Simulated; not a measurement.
**TaRu: a listed cell, distorted in several ways**

How do energy, forces, pressure and gap of TaRu change under moves of single atoms, further strains and shifts, swapped elements, distortions that keep the symmetry? Each case is one self-consistent run.

Computed with an electronic-structure code (DFT PBEsol, scalar-relativistic, plane waves, PAW, unless a step's input says otherwise).

### 1 The structure to begin with

The structure is orthorhombic, space group Cmmm (No. 65). The conventional cell has a = 3.308 Å, b = 4.683 Å, c = 4.162 Å, α = 90.00°, β = 90.00°, γ = 90.00°. Around Ta (site symmetry mmm) lie 4 Ru at 2.66 Å and 4 Ta at 2.87 Å. Ru (site symmetry mmm) is surrounded by 4 Ta at 2.66 Å and 4 Ru at 2.87 Å.

Coordinates:

```
Ta Ru
1.0
     1.65412   -2.34161    0.00000
     1.65412    2.34161    0.00000
     0.00000    0.00000    4.16242
Ta Ru
1 1
Direct
  0.50000 0.50000 0.50000
  0.00000 0.00000 0.00000
```

The structure comes from the Materials Project (structure only).

### 2 A single atom displaced

The change: atom 1 (Ta) moved by 0.09 Å.

The input, input.yaml:

```yaml
crystal:
  lattice:
    - [1.654122, -2.341613, 0.0]
    - [1.654122, 2.341613, 0.0]
    - [0.0, 0.0, 4.162423]
  atoms:
    - { symbol: Ta, position: [0.5, 0.5, 0.5216220216] }
    - { symbol: Ru, position: [0.0, 0.0, 0.0] }
basis:
  ecutwfc: 420
kpoints:
  mp_grid: { grid: [14, 14, 10] }
hamiltonian:
  xc: pbesol
scf:
  occupations: { method: gaussian, width: 0.1 }
output:
  forces: true
  stress: true
  eigenvalues: true
```

Command:

```
$ dft run input.yaml --threads 1 --pin off --max-ram 1331MiB --backend cpu --events-out ev --progress --plain --runs-dir out
```

The log of the run, cut to the lines that bear on the results:

```text
Warning: RAYON_NUM_THREADS=1 ignored (pool sized by the plan → 1); use --threads N
[...]
Pseudopotentials: kind: paw
Pseudopotential: Ta, paw, valence charge 13, recommended cutoff 420 eV (normal), Ta.paw
Pseudopotential: Ru, paw, valence charge 16, recommended cutoff 420 eV (normal), Ru.paw
Functional definition: PBEsol
[...]
Crystal: 2 atoms, lattice volume = 32.245 Å³
Basis set: ecut = 420 eV, 627 PW (Γ), exchange–correlation on 40×40×60 points (8 copies of the dense FFT grid, shifted against one another)
Bands: 19, of which v1, the nominal top of the filled ones, is band 15 counted from 1 (14 counted from 0)
Symmetry: 4 space group operations
Space group: Cmm2 (ITA 35), of the structure as read, at distance tolerance 3.2e-5 Å
k-points: 342 of 1960 (time reversal used)
[...]
SCF iter   1: F=—  HF=-15623.177387 eV  |F-HF|=—  |Δ(HF+E_count)|=         —  Δρ=1.64e-2  dr2=1.57e-1  ethr=1.77e-3  ⟨swp⟩=5.0  Hψ=27415  notcnv=0
[...]
SCF iter   7: F=-15623.162512 eV  HF=-15623.162512 eV  |F-HF|=4.85e-9  |Δ(HF+E_count)|=   2.76e-8  Δρ=1.73e-5  dr2=3.11e-8  ethr=3.45e-10  ⟨swp⟩=6.4  Hψ=29536  notcnv=0
[...]
SCF converged after 7 iterations
Free energy (F): -15623.162512 eV
[...]
E sigma→0 (E₀):  -15623.156494 eV
Entropy (-TS):   -0.012037 eV (-6.019 meV/atom)
Fermi energy:    20.392823 eV
[...]
--- Forces (eV/Å), atoms counted from 1 ---
  atom   1  Ta     0.00000000    -0.00000000    -0.80068326
  atom   2  Ru     0.00000000     0.00000000     0.80065424
[...]
--- Stress (GPa, compression-positive) ---
       -6.372398       0.000000       0.000000
        0.000000      -8.785836       0.000000
        0.000000       0.000000      -7.890446
  P = ⅓ Tr σ = -7.6829 GPa (-76.829 kbar)
--- Band table (eV; the first three rows and the last of 342) ---
  k-point 0: bands = ["-52.1916", "-47.4526", "-22.3287", "-22.1032", "-21.9400", "-14.0229", "-13.5996", "-13.4536", "12.1830", "14.9260", "16.7286", "17.7139", "18.7629", "20.0488", "20.0982", "21.3592", "22.9289", "23.9620", "24.0922"]
[...]
```

Wall time 35 s (1 thread of an x86-64 CPU, shared host); peak memory 0.51 GiB.

### 3 A change within the space group

Against the listed cell: strain xx, yy, zz, yz, xz, xy = -4.1, -3.9, -2.5, +0.0, +0.0, +0.0 %.

The input, input.yaml:

```yaml
crystal:
  lattice:
    - [1.5858398438, -2.2497749381, 0.0]
    - [1.5858398438, 2.2497749381, 0.0]
    - [0.0, 0.0, 4.0573218192]
  atoms:
    - { symbol: Ta, position: [0.5, 0.5, 0.5] }
    - { symbol: Ru, position: [0.0, 0.0, 0.0] }
basis:
  ecutwfc: 420
kpoints:
  mp_grid: { grid: [16, 16, 10] }
hamiltonian:
  xc: pbesol
scf:
  occupations: { method: gaussian, width: 0.1 }
output:
  forces: true
  stress: true
  eigenvalues: true
  populations: true
```

Command:

```
$ dft run input.yaml --threads 1 --pin off --max-ram 1331MiB --backend cpu --events-out ev --progress --plain --runs-dir out
```

The log of the run, cut to the lines that bear on the results:

```text
Warning: RAYON_NUM_THREADS=1 ignored (pool sized by the plan → 1); use --threads N
[...]
Pseudopotentials: kind: paw
Pseudopotential: Ta, paw, valence charge 13, recommended cutoff 420 eV (normal), Ta.paw
Pseudopotential: Ru, paw, valence charge 16, recommended cutoff 420 eV (normal), Ru.paw
Functional definition: PBEsol
[...]
Crystal: 2 atoms, lattice volume = 28.951 Å³
Basis set: ecut = 420 eV, 591 PW (Γ), exchange–correlation on 40×40×60 points (8 copies of the dense FFT grid, shifted against one another)
Bands: 19, of which v1, the nominal top of the filled ones, is band 15 counted from 1 (14 counted from 0)
Symmetry: 8 space group operations
Space group: Cmmm (ITA 65), of the structure as read, at distance tolerance 3.1e-5 Å
k-points: 438 of 2560
[...]
SCF iter   1: F=—  HF=-15623.119837 eV  |F-HF|=—  |Δ(HF+E_count)|=         —  Δρ=1.81e-2  dr2=1.74e-1  ethr=1.77e-3  ⟨swp⟩=5.0  Hψ=36269  notcnv=0
[...]
SCF converged after 7 iterations
Free energy (F): -15623.100588 eV
[...]
E sigma→0 (E₀):  -15623.095172 eV
Entropy (-TS):   -0.010831 eV (-5.416 meV/atom)
Fermi energy:    23.148538 eV
[...]
--- Forces (eV/Å), atoms counted from 1 ---
  atom   1  Ta    -0.00000000     0.00000000     0.00000000
  atom   2  Ru    -0.00000000     0.00000000     0.00000000
[...]
--- Stress (GPa, compression-positive) ---
       22.380694       0.000000       0.000000
        0.000000      18.347470       0.000000
        0.000000       0.000000      23.954223
  P = ⅓ Tr σ = 21.5608 GPa (215.608 kbar)
--- Band table (eV; the first three rows and the last of 438) ---
  k-point 0: bands = ["-49.6135", "-44.4753", "-19.8203", "-19.5004", "-19.2619", "-11.1303", "-10.5375", "-10.3134", "14.4010", "16.8806", "18.9098", "20.1717", "21.2705", "22.6241", "22.7841", "24.1452", "25.8725", "27.0105", "27.3393"]
[...]
--- Löwdin populations: 2 sites ---
  site symbol       q [e]
     0     Ta     12.8148
     1     Ru     16.0102
  spilling = 0.006035 (of n_electrons = 29.000000)
```

It took 35 s on 1 thread of an x86-64 CPU, shared host; peak memory 0.49 GiB.

Site by site:

```
atom  Löwdin electrons
 Ta1             12.81
 Ru2             16.01
```

The Löwdin counts miss 0.17 of the 29 electrons, which the atomic orbitals do not span, so they are no charges.

### 4 A change within the space group

Against the listed cell: strain xx, yy, zz, yz, xz, xy = -5.6, +4.7, -3.0, +0.0, +0.0, +0.0 %.

Edit input.yaml of step 3 so:

```diff
@@ -2,5 +2,5 @@
   lattice:
-    - [1.5858398438, -2.2497749381, 0.0]
-    - [1.5858398438, 2.2497749381, 0.0]
-    - [0.0, 0.0, 4.0573218192]
+    - [1.5622355229, -2.4520903013, 0.0]
+    - [1.5622355229, 2.4520903013, 0.0]
+    - [0.0, 0.0, 4.0371340677]
   atoms:
@@ -20,2 +20 @@
   eigenvalues: true
-  populations: true
```

Command:

```
$ dft run input.yaml --threads 1 --pin off --max-ram 1331MiB --backend cpu --events-out ev --progress --plain --runs-dir out
```

The log of the run, cut to the lines that bear on the results:

```text
Warning: RAYON_NUM_THREADS=1 ignored (pool sized by the plan → 1); use --threads N
[...]
Pseudopotentials: kind: paw
Pseudopotential: Ta, paw, valence charge 13, recommended cutoff 420 eV (normal), Ta.paw
Pseudopotential: Ru, paw, valence charge 16, recommended cutoff 420 eV (normal), Ru.paw
Functional definition: PBEsol
[...]
Crystal: 2 atoms, lattice volume = 30.930 Å³
Basis set: ecut = 420 eV, 605 PW (Γ), exchange–correlation on 40×40×54 points (8 copies of the dense FFT grid, shifted against one another)
Bands: 19, of which v1, the nominal top of the filled ones, is band 15 counted from 1 (14 counted from 0)
Symmetry: 8 space group operations
Space group: Cmmm (ITA 65), of the structure as read, at distance tolerance 3.1e-5 Å
k-points: 438 of 2560
[...]
SCF iter   1: F=—  HF=-15623.072491 eV  |F-HF|=—  |Δ(HF+E_count)|=         —  Δρ=1.63e-2  dr2=1.28e-1  ethr=1.77e-3  ⟨swp⟩=5.0  Hψ=35281  notcnv=0
[...]
SCF iter   6: F=-15623.057025 eV  HF=-15623.057025 eV  |F-HF|=6.57e-9  |Δ(HF+E_count)|=   5.79e-7  Δρ=1.45e-5  dr2=2.37e-8  ethr=3.45e-10  ⟨swp⟩=4.1  Hψ=39190  notcnv=0
[...]
SCF converged after 6 iterations
Free energy (F): -15623.057025 eV
[...]
E sigma→0 (E₀):  -15623.052476 eV
Entropy (-TS):   -0.009099 eV (-4.549 meV/atom)
Fermi energy:    21.614226 eV
[...]
--- Forces (eV/Å), atoms counted from 1 ---
  atom   1  Ta     0.00000000     0.00000000     0.00000000
  atom   2  Ru     0.00000000     0.00000000     0.00000000
[...]
--- Stress (GPa, compression-positive) ---
       12.925665       0.000000      -0.000000
        0.000000     -11.898135      -0.000000
       -0.000000      -0.000000      17.499117
  P = ⅓ Tr σ = 6.1755 GPa (61.755 kbar)
--- Band table (eV; the first three rows and the last of 438) ---
  k-point 0: bands = ["-51.2086", "-46.3535", "-21.4347", "-21.1430", "-20.9649", "-12.9331", "-12.5035", "-12.4295", "13.0330", "15.5668", "18.1467", "18.1994", "18.8766", "20.8515", "21.9386", "22.1987", "24.4173", "24.5501", "25.1071"]
[...]
```

It took 27 s on 1 thread of an x86-64 CPU, shared host; peak memory 0.5 GiB.

### 5 A change within a subgroup

The change: strain xx, yy, zz, yz, xz, xy = +6.7, +6.4, -2.5, +0.0, +0.0, +0.0 %; atoms moved by 0.06 Å root mean square, at most 0.06 Å.

The input, input.yaml:

```yaml
crystal:
  lattice:
    - [1.7644023137, -2.4911015739, 0.0]
    - [1.7644023137, 2.4911015739, 0.0]
    - [0.0, 0.0, 4.0594030308]
  atoms:
    - { symbol: Ta, position: [0.5, 0.5, 0.4855853189] }
    - { symbol: Ru, position: [0.0, 0.0, 0.0144146811] }
basis:
  ecutwfc: 420
kpoints:
  mp_grid: { grid: [16, 16, 10] }
hamiltonian:
  xc: pbesol
scf:
  occupations: { method: gaussian, width: 0.1 }
output:
  forces: true
  stress: true
  eigenvalues: true
```

Command:

```
$ dft run input.yaml --threads 1 --pin off --max-ram 1331MiB --backend cpu --events-out ev --progress --plain --runs-dir out
```

The log of the run, cut to the lines that bear on the results:

```text
Warning: RAYON_NUM_THREADS=1 ignored (pool sized by the plan → 1); use --threads N
[...]
Pseudopotentials: kind: paw
Pseudopotential: Ta, paw, valence charge 13, recommended cutoff 420 eV (normal), Ta.paw
Pseudopotential: Ru, paw, valence charge 16, recommended cutoff 420 eV (normal), Ru.paw
Functional definition: PBEsol
[...]
Crystal: 2 atoms, lattice volume = 35.685 Å³
Basis set: ecut = 420 eV, 689 PW (Γ), exchange–correlation on 48×48×60 points (8 copies of the dense FFT grid, shifted against one another)
Bands: 19, of which v1, the nominal top of the filled ones, is band 15 counted from 1 (14 counted from 0)
Symmetry: 4 space group operations
Space group: Cmm2 (ITA 35), of the structure as read, at distance tolerance 3.3e-5 Å
k-points: 438 of 2560 (time reversal used)
[...]
SCF iter   1: F=—  HF=-15622.787894 eV  |F-HF|=—  |Δ(HF+E_count)|=         —  Δρ=1.32e-2  dr2=8.00e-2  ethr=1.77e-3  ⟨swp⟩=4.9  Hψ=33826  notcnv=0
[...]
SCF iter   7: F=-15622.779281 eV  HF=-15622.779281 eV  |F-HF|=6.27e-9  |Δ(HF+E_count)|=   1.58e-7  Δρ=9.82e-6  dr2=1.71e-8  ethr=3.45e-10  ⟨swp⟩=6.4  Hψ=37687  notcnv=0
[...]
SCF converged after 7 iterations
Free energy (F): -15622.779281 eV
[...]
E sigma→0 (E₀):  -15622.773856 eV
Entropy (-TS):   -0.010850 eV (-5.425 meV/atom)
Fermi energy:    18.129761 eV
[...]
--- Forces (eV/Å), atoms counted from 1 ---
  atom   1  Ta     0.00000000     0.00000000     0.46544319
  atom   2  Ru     0.00000000     0.00000000    -0.46555759
[...]
--- Stress (GPa, compression-positive) ---
      -19.591743       0.000000       0.000000
        0.000000     -28.734646       0.000000
        0.000000       0.000000     -22.003240
  P = ⅓ Tr σ = -23.4432 GPa (-234.432 kbar)
--- Band table (eV; the first three rows and the last of 438) ---
  k-point 0: bands = ["-54.3305", "-50.1106", "-24.4387", "-24.2582", "-24.2096", "-16.5597", "-16.3574", "-16.2976", "10.3710", "13.2188", "14.7225", "15.2201", "16.4362", "17.6147", "18.2870", "19.4243", "21.0545", "21.1239", "21.7546"]
[...]
```

It took 47 s on 1 thread of an x86-64 CPU, shared host; peak memory 0.59 GiB.

### 6 Substitution of an element, cell strained: Ru → Fe, first probe

What differs from the listed cell: Fe takes all sites of Ru, and lengths are scaled by 0.973 as a first guess of the size; strain xx, yy, zz, yz, xz, xy = -3.0, +0.3, -2.5, +0.0, +0.0, +0.0 %.

The input, input.yaml:

```yaml
crystal:
  lattice:
    - [1.5616861031, -2.28549909, 0.0]
    - [1.5616861031, 2.28549909, 0.0]
    - [0.0, 0.0, 3.9523862397]
  atoms:
    - { symbol: Ta, position: [0.5, 0.5, 0.5] }
    - { symbol: Fe, position: [0.0, 0.0, 0.0], spin: 4.0 }
basis:
  ecutwfc: 420
kpoints:
  mp_grid: { grid: [8, 8, 4] }
hamiltonian:
  xc: pbesol
scf:
  occupations: { method: gaussian, width: 0.1 }
  lower_state_search: "off"
output:
  forces: true
  stress: true
  eigenvalues: true
  populations: true
magnetization:
  spin_polarized: true
```

Command:

```
$ dft run input.yaml --threads 1 --pin off --max-ram 1331MiB --backend cpu --events-out ev --progress --plain --runs-dir out
```

The log of the run, cut to the lines that bear on the results:

```text
Warning: RAYON_NUM_THREADS=1 ignored (pool sized by the plan → 1); use --threads N
[...]
Pseudopotentials: kind: paw
Pseudopotential: Ta, paw, valence charge 13, recommended cutoff 420 eV (normal), Ta.paw
Pseudopotential: Fe, paw, valence charge 16, recommended cutoff 420 eV (normal), Fe.paw
Functional definition: PBEsol
[...]
Crystal: 2 atoms, lattice volume = 28.214 Å³
Basis set: ecut = 420 eV, 559 PW (Γ), exchange–correlation on 40×40×54 points (8 copies of the dense FFT grid, shifted against one another)
Bands: 21, of which v1, the nominal top of the filled ones, is band 15 counted from 1 (14 counted from 0)
Symmetry: 8 space group operations
Space group: Cmmm (ITA 65), of the structure as read, at distance tolerance 3.0e-5 Å
Magnetic group: BNS 65.481 (UNI 579), of the structure as read, at distance tolerance 3.0e-5 Å
k-points: 63 of 256
[...]
Starting moments: Σ|m| = 4 μB on 1 of 2 sites
[...]
Absolute magnetization: 1.7037 μB (∫|ρ↑−ρ↓|, with the PAW one-centre terms)
Spin contamination: 0.0965 ħ² per cell (⟨S²⟩ above its minimum at these occupations)
Per-site moments (μB) at R_I (Å): [(-0.09564464442976717, 1.0389926592819074), (1.4811182111367467, 1.0389926592819074)]
Free energy (F): -14255.262406 eV
[...]
E sigma→0 (E₀):  -14255.258486 eV
Entropy (-TS):   -0.007840 eV (-3.920 meV/atom)
Fermi energy:    19.564262 eV
[...]
--- Forces (eV/Å), atoms counted from 1 ---
  atom   1  Ta    -0.00000000     0.00000000     0.00000000
  atom   2  Fe    -0.00000000     0.00000000     0.00000000
[...]
--- Stress (GPa, compression-positive) ---
        5.872977       0.000000       0.000000
        0.000000      -8.008602       0.000000
        0.000000       0.000000       5.167055
  P = ⅓ Tr σ = 1.0105 GPa (10.105 kbar)
--- Band table (eV; the first three rows and the last of 126) ---
[... band rows left out ...]
[...]
--- Löwdin populations: 2 sites ---
  site symbol       q [e]    m [muB]
     0     Ta     12.9699    -0.1750
     1     Fe     15.7563     1.5040
  spilling = 0.009443 (of n_electrons = 29.000000)
```

It took 16 s on 1 thread of an x86-64 CPU, shared host; peak memory 0.36 GiB.

Per atom:

```
atom  moment in the atom's sphere (μB)  Löwdin electrons
 Ta1                             -0.10             12.97
 Fe2                              1.48             15.76
```

The Löwdin counts miss 0.27 of the 29 electrons, which the atomic orbitals do not span, so they are no charges.

### 7 One element swapped, cell strained: Ru → Fe

The input, input.yaml:

```yaml
crystal:
  lattice:
    - [1.5616861031, -2.28549909, 0.0]
    - [1.5616861031, 2.28549909, 0.0]
    - [0.0, 0.0, 3.9523862397]
  atoms:
    - { symbol: Ta, position: [0.5, 0.5, 0.5] }
    - { symbol: Fe, position: [0.0, 0.0, 0.0], spin: 1.63 }
basis:
  ecutwfc: 420
kpoints:
  mp_grid: { grid: [16, 16, 10] }
hamiltonian:
  xc: pbesol
scf:
  occupations: { method: gaussian, width: 0.1 }
output:
  forces: true
  stress: true
  eigenvalues: true
  populations: true
magnetization:
  spin_polarized: true
```

Command:

```
$ dft run input.yaml --threads 1 --pin off --max-ram 1331MiB --backend cpu --events-out ev --progress --plain --runs-dir out
```

The log of the run, cut to the lines that bear on the results:

```text
Warning: RAYON_NUM_THREADS=1 ignored (pool sized by the plan → 1); use --threads N
[...]
Pseudopotentials: kind: paw
Pseudopotential: Ta, paw, valence charge 13, recommended cutoff 420 eV (normal), Ta.paw
Pseudopotential: Fe, paw, valence charge 16, recommended cutoff 420 eV (normal), Fe.paw
Functional definition: PBEsol
[...]
Crystal: 2 atoms, lattice volume = 28.214 Å³
Basis set: ecut = 420 eV, 559 PW (Γ), exchange–correlation on 40×40×54 points (8 copies of the dense FFT grid, shifted against one another)
Bands: 20, of which v1, the nominal top of the filled ones, is band 15 counted from 1 (14 counted from 0)
Symmetry: 8 space group operations
Space group: Cmmm (ITA 65), of the structure as read, at distance tolerance 3.0e-5 Å
Magnetic group: BNS 65.481 (UNI 579), of the structure as read, at distance tolerance 3.0e-5 Å
k-points: 438 of 2560
[...]
Starting moments: Σ|m| = 1.63 μB on 1 of 2 sites
[...]
Absolute magnetization: 1.6994 μB (∫|ρ↑−ρ↓|, with the PAW one-centre terms)
Spin contamination: 0.0982 ħ² per cell (⟨S²⟩ above its minimum at these occupations)
Per-site moments (μB) at R_I (Å): [(-0.09158538260595851, 1.0389926592819074), (1.4750121954213424, 1.0389926592819074)]
Free energy (F): -14255.259107 eV
[...]
E sigma→0 (E₀):  -14255.254839 eV
Entropy (-TS):   -0.008536 eV (-4.268 meV/atom)
Fermi energy:    19.566229 eV
[...]
--- Forces (eV/Å), atoms counted from 1 ---
  atom   1  Ta     0.00000000     0.00000000     0.00000000
  atom   2  Fe     0.00000000     0.00000000     0.00000000
[...]
--- Stress (GPa, compression-positive) ---
        5.910142       0.000000       0.000000
        0.000000      -7.644436       0.000000
        0.000000       0.000000       5.082416
  P = ⅓ Tr σ = 1.1160 GPa (11.160 kbar)
--- Band table (eV; the first three rows and the last of 876) ---
[... band rows left out ...]
[...]
--- Löwdin populations: 2 sites ---
  site symbol       q [e]    m [muB]
     0     Ta     12.9667    -0.1739
     1     Fe     15.7501     1.4991
  spilling = 0.009766 (of n_electrons = 29.000000)
```

Run time: 1.7 min. Hardware: 1 thread of an x86-64 CPU, shared host; peak memory 0.64 GiB.

Per atom:

```
atom  moment in the atom's sphere (μB)  Löwdin electrons
 Ta1                             -0.09             12.97
 Fe2                              1.48             15.75
```

The Löwdin counts miss 0.28 of the 29 electrons, which the atomic orbitals do not span, so they are no charges.

### 8 Summary of results

```
step                                         case  energy (meV/atom)  pressure (GPa)  largest force (eV/Å)  gap on the mesh (eV)
   2                      a single atom displaced               +0.0            -7.7                  0.80                  0.00
   3              a change within the space group             +30.7*            21.6                  0.00                  0.00
   4              a change within the space group             +52.0*             6.2                  0.00                  0.00
   5                   a change within a subgroup            +191.3*           -23.4                  0.47                  0.00
   7  one element swapped, cell strained: Ru → Fe                n/a             1.1                  0.00                  0.00
```

Energies are counted from step 2, with the smearing taken to zero; a star marks another k mesh, which can shift energies by itself, so starred rows don't rank against the others. Other atoms or functionals have another zero of energy (n/a). A gap of 0.00 means none on the mesh at this level.

**Reading.** Among the distorted cells of the listed formula and level the largest force, 0.80 eV/Å, comes in step 2, shared by 2 atoms. The pressure is 21.6 GPa in the smallest cell and -23.4 GPa in the largest; between them shape and moved atoms count too. The distorted cells of the listed formula and level show no gap on the mesh. Spin-orbit coupling is left out for Ta.
